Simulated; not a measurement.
# LiZr3N2: one candidate of a structure search

Aim: relax a trial structure of LiZr3N2 and see where it ends.

Computed with an electronic-structure code (DFT PBE, scalar-relativistic, plane waves, PAW, unless a step's input says otherwise).

### 1 Starting point

Symmetry: P4/mmm, No. 123, tetragonal system. Conventional cell: a = 3.268 Å, b = 3.268 Å, c = 8.161 Å, α = 90.00°, β = 90.00°, γ = 90.00°. Li (site symmetry 4/mmm) has 4 Zr at 2.31 Å in its first shell of neighbours. Around Zr (site symmetry 4/mmm) lie 4 Li at 2.31 Å. Around Zr (site symmetry 4mm) lie 1 N at 1.32 Å. N (site symmetry 4/mmm) has 4 N at 2.31 Å in its first shell of neighbours. N (site symmetry 4/mmm) has 2 Zr at 1.32 Å in its first shell of neighbours.

Coordinates:

```cif
data_structure
_symmetry_space_group_name_H-M 'P 1'
_symmetry_Int_Tables_number 1
_cell_length_a 3.2682
_cell_length_b 3.2682
_cell_length_c 8.1611
_cell_angle_alpha 90.000
_cell_angle_beta 90.000
_cell_angle_gamma 90.000
_cell_volume 87.17
loop_
_atom_site_label
_atom_site_type_symbol
_atom_site_fract_x
_atom_site_fract_y
_atom_site_fract_z
_atom_site_occupancy
Li1 Li 0.00000 0.00000 0.50000 1
Zr1 Zr 0.50000 0.50000 0.50000 1
Zr2 Zr 0.50000 0.50000 0.16229 1
Zr3 Zr 0.50000 0.50000 0.83771 1
N1 N 0.00000 0.00000 0.00000 1
N2 N 0.50000 0.50000 0.00000 1
```

A structure generator made this guess: random cell by space group and Wyckoff sites (P4/mmm, No. 123). Its size is a rough estimate.

### 2 Probe: one point on a coarse mesh

The input, input.yaml:

```yaml
crystal:
  lattice:
    - [3.2682407, 0.0, 0.0]
    - [0.0, 3.2682407, 0.0]
    - [0.0, 0.0, 8.16105737]
  atoms:
    - { symbol: Li, position: [0.0, 0.0, 0.5] }
    - { symbol: Zr, position: [0.5, 0.5, 0.5] }
    - { symbol: Zr, position: [0.5, 0.5, 0.16228589] }
    - { symbol: Zr, position: [0.5, 0.5, 0.83771411] }
    - { symbol: "N", position: [0.0, 0.0, 0.0] }
    - { symbol: "N", position: [0.5, 0.5, 0.0] }
basis:
  ecutwfc: 420
kpoints:
  mp_grid: { grid: [6, 6, 2] }
hamiltonian:
  xc: pbe
scf:
  occupations: { method: gaussian, width: 0.1 }
  lower_state_search: "off"
output:
  forces: true
  stress: true
  eigenvalues: true
```

Run with:

```console
$ dft run input.yaml --threads 1 --pin off --max-ram 2560MiB --backend cpu --events-out ev --progress --plain --runs-dir out
```

The log of the run, shortened:

```text
Warning: RAYON_NUM_THREADS=1 ignored (pool sized by the plan → 1); use --threads N
[...]
Pseudopotentials: kind: paw
Pseudopotential: Li, paw, valence charge 3, recommended cutoff 420 eV (normal), Li.paw
Pseudopotential: Zr, paw, valence charge 12, recommended cutoff 420 eV (normal), Zr.paw
Pseudopotential: N, paw, valence charge 5, recommended cutoff 420 eV (normal), N.paw
Functional definition: PBE
[...]
Crystal: 6 atoms, lattice volume = 87.171 Å³
Basis set: ecut = 420 eV, 1723 PW (Γ), exchange–correlation on 48×48×120 points (8 copies of the dense FFT grid, shifted against one another)
Bands: 31, of which v1, the nominal top of the filled ones, is band 25 counted from 1 (24 counted from 0)
Symmetry: 16 space group operations
[...]
SCF converged after 11 iterations
Free energy (F): -13496.939810 eV
[...]
E sigma→0 (E₀):  -13496.929270 eV
Entropy (-TS):   -0.021078 eV (-3.513 meV/atom)
Fermi energy:    13.014487 eV
[...]
--- Forces (eV/Å), atoms counted from 1 ---
  atom   1  Li    -0.00000000    -0.00000000     0.00000000
  atom   2  Zr     0.00000000     0.00000000     0.00000000
  atom   3  Zr     0.00000000     0.00000000    54.30477745
  atom   4  Zr     0.00000000     0.00000000   -54.30477745
  atom   5  N     -0.00000000    -0.00000000     0.00000000
  atom   6  N      0.00000000    -0.00000000     0.00000000
[...]
--- Stress (GPa, compression-positive) ---
       17.933700       0.000000       0.000000
        0.000000      17.933700       0.000000
        0.000000       0.000000     267.356718
  P = ⅓ Tr σ = 101.0747 GPa (1010.747 kbar)
--- Band table (eV; the first three rows and the last of 20) ---
[...]
```

It took 8.2 s on 1 thread of Intel Xeon at 2.50GHz (Skylake/Cascade Lake), shared host; peak memory 0.39 GiB.

Read-out: pressure 101.1 GPa, largest force 54.30 eV/Å, gap on this mesh none (metal). A cheap, loose relaxation comes first.

(Part 1 of 4 ends here.)
